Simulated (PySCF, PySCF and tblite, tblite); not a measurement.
# C5H8O3: a path driven as rotation about a bond, and NMR exchange

Aim: the barrier and rate of rotation about a bond in C5H8O3 (`COC(=O)/C=C(/C)O`), and what it does to NMR lines.

Computed with tblite 0.8.0 (tight binding) and PySCF 2.14.0 (DFT, with response routines of our own); each step states its level. Atoms count from 0 throughout.

## (1) The starting structure

16 atoms, charge 0, multiplicity 1; geometry from: force field or distance geometry start.

Bonds of the start (Å): C0–H10 1.09, C0–H8 1.09, C0–H9 1.10, C0–O1 1.45, C2–C4 1.48, C2–O3 1.21, C4–C5 1.35, C4–H11 1.09, C5–C6 1.50, C5–O7 1.38, C6–H12 1.08, C6–H13 1.10, C6–H14 1.10, O1–C2 1.35, O7–H15 0.98.

## (2) GFN2-xTB relaxation, start minimum

Job settings and geometry (Å):

```
{"job": {"xc": "GFN2-xTB", "basis": "xTB", "kind": "relax"}, "charge": 0, "multiplicity": 1}
C      2.972600     0.357500     1.147000
O      1.841400     0.707900     0.318100
C      0.785500    -0.112000     0.500600
O      0.686600    -1.056200     1.246100
C     -0.308800     0.338200    -0.387400
C     -1.502700    -0.283100    -0.443900
C     -2.606600     0.166300    -1.347000
O     -1.809900    -1.379400     0.333600
H      3.324200    -0.650500     0.911200
H      2.696500     0.437700     2.211800
H      3.766100     1.068100     0.936100
H     -0.102400     1.198900    -1.015200
H     -2.332700     1.038000    -1.931100
H     -2.876300    -0.643500    -2.034600
H     -3.493600     0.436600    -0.750900
H     -1.047600    -1.615500     0.903900
```

Run with:

```
$ OMP_NUM_THREADS=1 python ens_run.py task.json out
```

The driver reads the study from task.json and runs its stages one after another.

Standard output:

```text
step      E/eV     max force
  0    -734.20007    2.332
  1    -734.29735    1.403
  2    -734.32243    0.550
  3    -734.33134    0.262
  4    -734.33775    0.224
  5    -734.34360    0.191
  6    -734.34807    0.131
  7    -734.34957    0.086
  8    -734.35042    0.088
  9    -734.35148    0.085
 10    -734.35294    0.120
 11    -734.35468    0.128
 12    -734.35610    0.093
 13    -734.35691    0.057
 14    -734.35733    0.046
 15    -734.35770    0.053
 16    -734.35819    0.063
 17    -734.35877    0.074
 18    -734.35946    0.088
 19    -734.36028    0.080
 20    -734.36118    0.067
 21    -734.36194    0.063
 22    -734.36244    0.059
 23    -734.36278    0.046
 24    -734.36307    0.045
 25    -734.36334    0.046
 26    -734.36356    0.035
 27    -734.36370    0.027
 28    -734.36379    0.020
 29    -734.36384    0.015
 30    -734.36386    0.012
 31    -734.36388    0.009
 32    -734.36389    0.009
 33    -734.36390    0.007
 34    -734.36391    0.006
 35    -734.36391    0.005
 36    -734.36392    0.006
 37    -734.36392    0.005
 38    -734.36392    0.004
 39    -734.36393    0.004
 40    -734.36393    0.004
 41    -734.36393    0.004
 42    -734.36393    0.002
```

The energy fell by 0.164 eV, and the atoms moved 0.07 Å (root mean square).

## (3) Relaxed scan, rotation

Job settings and geometry (Å):

```
{"job": {"xc": "GFN2-xTB", "basis": "xTB", "coordinate": [["t", [3, 2, 1, 0], 0.5], ["t", [4, 2, 1, 0], 0.5]], "kind": "drive"}, "charge": 0, "multiplicity": 1}
C      2.954771     0.321559     1.174023
O      1.868751     0.696390     0.342556
C      0.762001    -0.052797     0.444920
O      0.684257    -1.008127     1.210136
C     -0.301776     0.384058    -0.428329
C     -1.491054    -0.265712    -0.448370
C     -2.626693     0.140694    -1.329568
O     -1.744587    -1.319851     0.316272
H      3.273888    -0.698227     0.947125
H      2.664106     0.371217     2.225838
H      3.754433     1.027400     0.964965
H     -0.113796     1.236316    -1.054822
H     -2.366909     1.007028    -1.927970
H     -2.892747    -0.689772    -1.981017
H     -3.497023     0.365681    -0.715811
H     -0.935219    -1.506913     0.858373
```

Standard output:

```text
point  coordinate     E/eV
  0    -75.600     -734.32726
  1    -61.100     -734.22656
  2    -46.300     -734.08493
  3    -31.100     -733.96614
  4    -15.800     -733.85636
  5     -0.200     -733.80361
  6     15.300     -733.81398
  7     30.500     -733.86419
  8     45.500     -733.92055
  9     60.300     -733.96325
 10     75.200     -733.98935
 11     90.000     -734.09957
```

The highest point is number 5, 12.1 kcal/mol above the first.

## (4) Nudged elastic band, leg 1

The job, as its differences from that of step 3:

```diff
@@ -1,2 +1,2 @@
-{"job": {"xc": "GFN2-xTB", "basis": "xTB", "coordinate": [["t", [3, 2, 1, 0], 0.5], ["t", [4, 2, 1, 0], 0.5]], "kind": "drive"}, "charge": 0, "multiplicity": 1}
+{"job": {"xc": "GFN2-xTB", "basis": "xTB", "kind": "neb"}, "charge": 0, "multiplicity": 1}
 C      2.954771     0.321559     1.174023
```

Standard output:

```text
image   E - E0 / eV
  0       0.0000
  1       0.0684
  2       0.2985
  3       0.5625
  4       0.4142
  5       0.3281
  6       0.2630
```

Hardware: 1 thread of AMD EPYC 7B13, shared host.

The highest point is number 3, 13.0 kcal/mol above the first.

## (5) Saddle search, leg 1

Job settings and geometry (Å):

```
{"job": {"xc": "GFN2-xTB", "basis": "xTB", "kind": "saddle"}, "charge": 0, "multiplicity": 1}
C      2.806942     0.305127     0.686428
O      1.639242     0.834798     1.280200
C      0.499090     0.083134     1.099318
O      0.144037    -0.713500     1.954383
C     -0.235713     0.349785    -0.106489
C     -1.426869    -0.264559    -0.344870
C     -2.246774     0.001981    -1.563579
O     -1.952240    -1.145937     0.487698
H      2.675214     0.162086    -0.392088
H      3.081345    -0.649723     1.146628
H      3.592014     1.036884     0.865472
H      0.159467     1.072358    -0.798365
H     -1.775008     0.742621    -2.200101
H     -2.385171    -0.924559    -2.118058
H     -3.233203     0.350997    -1.263400
H     -1.342374    -1.241493     1.266822
```

Standard output:

```text
step      E/eV     max force
  0    -733.80142   0.0116
  1    -733.80192   0.0595
  2    -733.80200   0.0171
  3    -733.80207   0.0103
  4    -733.80209   0.0070
  5    -733.80161   0.1053
  6    -733.80211   0.0139
  7    -733.80211   0.0033
lowest wavenumbers (cm-1): -136.6 35.3 90.1 145.6 159.0 229.1
```

Point group C1; 1 imaginary mode, 137i cm⁻¹, carried by C0, O1, O3, H9. Steps downhill from it reached both ends.

## (6) Shieldings, start: PBE/pcSseg-1

Job settings and geometry (Å):

```
{"job": {"kind": "nmr", "xc": "PBE", "basis": "pcSseg-1", "pop": false}, "charge": 0, "multiplicity": 1}
C      2.954771     0.321559     1.174023
O      1.868751     0.696390     0.342556
C      0.762001    -0.052797     0.444920
O      0.684257    -1.008127     1.210136
C     -0.301776     0.384058    -0.428329
C     -1.491054    -0.265712    -0.448370
C     -2.626693     0.140694    -1.329568
O     -1.744587    -1.319851     0.316272
H      3.273888    -0.698227     0.947125
H      2.664106     0.371217     2.225838
H      3.754433     1.027400     0.964965
H     -0.113796     1.236316    -1.054822
H     -2.366909     1.007028    -1.927970
H     -2.892747    -0.689772    -1.981017
H     -3.497023     0.365681    -0.715811
H     -0.935219    -1.506913     0.858373
```

Standard output:

```text
coarse grid: 13648 points
cycle   1  E = -420.1747930998  dE =  1.184e+00  |g| = 1.127e+00  |ddm| = 3.627e+00
cycle   2  E = -419.3450202449  dE =  8.298e-01  |g| = 2.333e+00  |ddm| = 2.645e+00
cycle   3  E = -420.3346652952  dE = -9.896e-01  |g| = 5.879e-01  |ddm| = 2.192e+00
cycle   4  E = -420.4048385505  dE = -7.017e-02  |g| = 1.647e-01  |ddm| = 5.335e-01
cycle   5  E = -420.4081399958  dE = -3.301e-03  |g| = 8.578e-02  |ddm| = 1.495e-01
cycle   6  E = -420.4097033488  dE = -1.563e-03  |g| = 1.677e-02  |ddm| = 8.046e-02
cycle   7  E = -420.4097590606  dE = -5.571e-05  |g| = 6.657e-03  |ddm| = 1.953e-02
cycle   8  E = -420.4097685533  dE = -9.493e-06  |g| = 2.895e-03  |ddm| = 8.143e-03
final grid: 132640 points
cycle   9  E = -420.5130102059  dE =  2.543e-05  |g| = 2.718e-02  |ddm| = 4.308e-02
cycle  10  E = -420.5124219621  dE =  5.882e-04  |g| = 6.102e-02  |ddm| = 6.196e-02
cycle  11  E = -420.5131366261  dE = -7.147e-04  |g| = 8.327e-03  |ddm| = 4.887e-02
cycle  12  E = -420.5131510385  dE = -1.441e-05  |g| = 1.696e-03  |ddm| = 6.802e-03
cycle  13  E = -420.5131515756  dE = -5.371e-07  |g| = 4.372e-04  |ddm| = 1.468e-03
cycle  14  E = -420.5131516102  dE = -3.459e-08  |g| = 2.195e-04  |ddm| = 4.889e-04
cycle  15  E = -420.5131516193  dE = -9.115e-09  |g| = 6.771e-05  |ddm| = 2.199e-04
cycle  16  E = -420.5131516204  dE = -1.104e-09  |g| = 1.259e-05  |ddm| = 6.877e-05
cycle  17  E = -420.5131516205  dE = -3.445e-11  |g| = 2.851e-06  |ddm| = 1.456e-05
converged SCF energy = -420.5131516205

GIAO shielding tensors (ppm)
atom      isotropic    diamagn.    paramagn.     s11        s22        s33       span
  0 C      129.099     242.763    -113.664     98.877    114.101    174.320     75.443
  1 O      140.464     399.955    -259.491    -14.557    212.051    223.898    238.455
  2 C        6.671     253.195    -246.525    -71.568     21.973     69.607    141.175
  3 O      -14.536     406.111    -420.647   -207.754   -135.400    299.546    507.300
  4 C       89.878     258.742    -168.864     11.037    121.600    136.999    125.962
  5 C        2.779     254.196    -251.417    -97.106      1.250    104.193    201.299
  6 C      158.263     247.893     -89.630    140.138    148.373    186.278     46.141
  7 O      143.376     394.559    -251.182     11.723    113.312    305.095    293.372
  8 H       27.592      28.437      -0.845     23.880     25.565     33.332      9.452
  9 H       27.585      28.377      -0.792     23.875     25.565     33.315      9.440
 10 H       27.930      27.483       0.447     24.433     26.422     32.935      8.503
 11 H       26.648      35.775      -9.127     23.719     25.318     30.907      7.188
 12 H       30.068      29.673       0.395     26.195     29.582     34.428      8.234
 13 H       29.485      27.343       2.142     26.138     27.495     34.821      8.682
 14 H       29.489      27.274       2.215     26.136     27.510     34.821      8.686
 15 H       18.977      33.939     -14.961      7.050     18.374     31.508     24.458
```

Wall time 39 s (1 thread of AMD EPYC 7B13, shared host); peak memory 0.65 GiB.

In short: HOMO -5.81 eV, LUMO -1.68 eV; dipole 1.61 D.

## (7) Shieldings, saddle of leg 1: PBE/pcSseg-1

Job settings and geometry (Å):

```
{"job": {"kind": "nmr", "xc": "PBE", "basis": "pcSseg-1", "pop": false}, "charge": 0, "multiplicity": 1}
C      2.797230     0.302834     0.677574
O      1.641488     0.842112     1.286327
C      0.495978     0.096677     1.110583
O      0.145962    -0.705118     1.962621
C     -0.242725     0.368772    -0.091596
C     -1.421922    -0.263318    -0.342310
C     -2.237060    -0.007081    -1.566343
O     -1.938773    -1.158096     0.481434
H      2.663829     0.198376    -0.405313
H      3.046163    -0.673305     1.106473
H      3.600526     1.007488     0.882000
H      0.146497     1.102531    -0.774933
H     -1.750108     0.706802    -2.221548
H     -2.398818    -0.944052    -2.096046
H     -3.214282     0.372997    -1.273672
H     -1.333986    -1.247618     1.264748
```

Standard output:

```text
coarse grid: 13648 points
cycle   1  E = -420.1411593763  dE =  1.184e+00  |g| = 1.155e+00  |ddm| = 3.612e+00
cycle   2  E = -419.1761692287  dE =  9.650e-01  |g| = 2.467e+00  |ddm| = 3.158e+00
cycle   3  E = -420.3151605274  dE = -1.139e+00  |g| = 5.756e-01  |ddm| = 2.595e+00
cycle   4  E = -420.3854558755  dE = -7.030e-02  |g| = 1.538e-01  |ddm| = 5.548e-01
cycle   5  E = -420.3877310234  dE = -2.275e-03  |g| = 9.576e-02  |ddm| = 1.705e-01
cycle   6  E = -420.3894876218  dE = -1.757e-03  |g| = 3.107e-02  |ddm| = 9.952e-02
cycle   7  E = -420.3896737353  dE = -1.861e-04  |g| = 1.195e-02  |ddm| = 3.242e-02
cycle   8  E = -420.3897032595  dE = -2.952e-05  |g| = 3.429e-03  |ddm| = 1.309e-02
cycle   9  E = -420.3897062932  dE = -3.034e-06  |g| = 6.639e-04  |ddm| = 3.883e-03
final grid: 132640 points
cycle  10  E = -420.4936191730  dE =  1.892e-05  |g| = 2.657e-02  |ddm| = 4.267e-02
cycle  11  E = -420.4929712999  dE =  6.479e-04  |g| = 6.339e-02  |ddm| = 6.245e-02
cycle  12  E = -420.4937335104  dE = -7.622e-04  |g| = 1.014e-02  |ddm| = 5.035e-02
cycle  13  E = -420.4937531974  dE = -1.969e-05  |g| = 1.718e-03  |ddm| = 7.549e-03
cycle  14  E = -420.4937537408  dE = -5.433e-07  |g| = 5.272e-04  |ddm| = 1.876e-03
cycle  15  E = -420.4937537871  dE = -4.628e-08  |g| = 2.701e-04  |ddm| = 6.001e-04
cycle  16  E = -420.4937538035  dE = -1.647e-08  |g| = 6.280e-05  |ddm| = 2.966e-04
cycle  17  E = -420.4937538045  dE = -9.818e-10  |g| = 1.544e-05  |ddm| = 7.697e-05
converged SCF energy = -420.4937538045

GIAO shielding tensors (ppm)
atom      isotropic    diamagn.    paramagn.     s11        s22        s33       span
  0 C      120.564     244.646    -124.081     87.029     96.201    178.462     91.433
  1 O      177.816     401.670    -223.854     92.521    146.323    294.604    202.083
  2 C       -1.449     250.893    -252.343    -86.049     18.983     62.718    148.767
  3 O      -82.798     405.651    -488.449   -319.304   -197.394    268.302    587.606
  4 C       87.975     260.987    -173.012      9.490    117.512    136.922    127.431
  5 C       -2.206     254.705    -256.911   -106.114     -6.282    105.778    211.893
  6 C      158.069     248.378     -90.309    140.522    147.704    185.981     45.459
  7 O      131.073     393.284    -262.211     -9.063     96.291    305.992    315.054
  8 H       27.821      30.990      -3.169     24.207     26.611     32.645      8.439
  9 H       27.605      28.669      -1.064     23.876     25.691     33.247      9.371
 10 H       27.441      27.586      -0.144     24.485     25.256     32.583      8.098
 11 H       26.550      36.187      -9.637     23.725     24.707     31.218      7.493
 12 H       29.993      30.193      -0.200     26.181     29.600     34.197      8.016
 13 H       29.442      27.902       1.540     26.133     27.481     34.712      8.579
 14 H       29.386      27.010       2.376     26.063     27.344     34.751      8.688
 15 H       18.525      33.567     -15.042      7.330     18.092     30.152     22.821
```

Wall time 46 s (1 thread of AMD EPYC 7B13, shared host); peak memory 0.67 GiB.

Key values: HOMO -6.07 eV, LUMO -2.18 eV; dipole 3.22 D.

Orbitals, density, ELF and potential are computed afterwards from the orbital file.

Frontier orbitals at PBE/pcSseg-1, with the share of their density that lies nearest to each atom:

```
orbital  energy (eV)                                  lies on
   HOMO        -6.07                C4 36 %; O7 17 %; O3 13 %
   LUMO        -2.18  C2, C5 about 26 % each; O3 17 %; O7 9 %
```

ELF in a plane through or near 8 of the atoms.

Ten even steps from '0' (0.00) to '9' (1.00):
```
0000000000000000000000000000
0000000000000000000000000000
0000000000000000000000000000
0000000000233200000000000000
0000000003677612412200000000
0000000005887837878740000000
0000000001685826859840000000
0000000000277300677400000000
0000012212344523454001100000
0000014554458858247446510000
0002788225115526579148620000
0006999335103775245426410000
0007999676104996048863100000
0001786257203994089992000000
0000010024100560089991000000
0000000000000000027850000000
0000000000000000000000000000
0000000000000000000000000000
0000000000000000000000000000
0000000000000000000000000000
```
The map spans 12.7 Å across and 9.3 Å up, centred on the molecule. Atoms in the plane (x, y in Å): C0 (-2.9, -0.4), O3 (-0.8, 1.9), C5 (1.5, 0.3), C6 (2.7, -0.6), O7 (1.7, 1.5), H10 (-3.7, -0.8), H12 (2.4, -1.6), H15 (0.8, 2.0).

On the surface of density 0.002 e/bohr³ the electrostatic potential runs from -1.59 V near O3 to 1.03 V near H12.

(Part 1 of 2 ends here.)
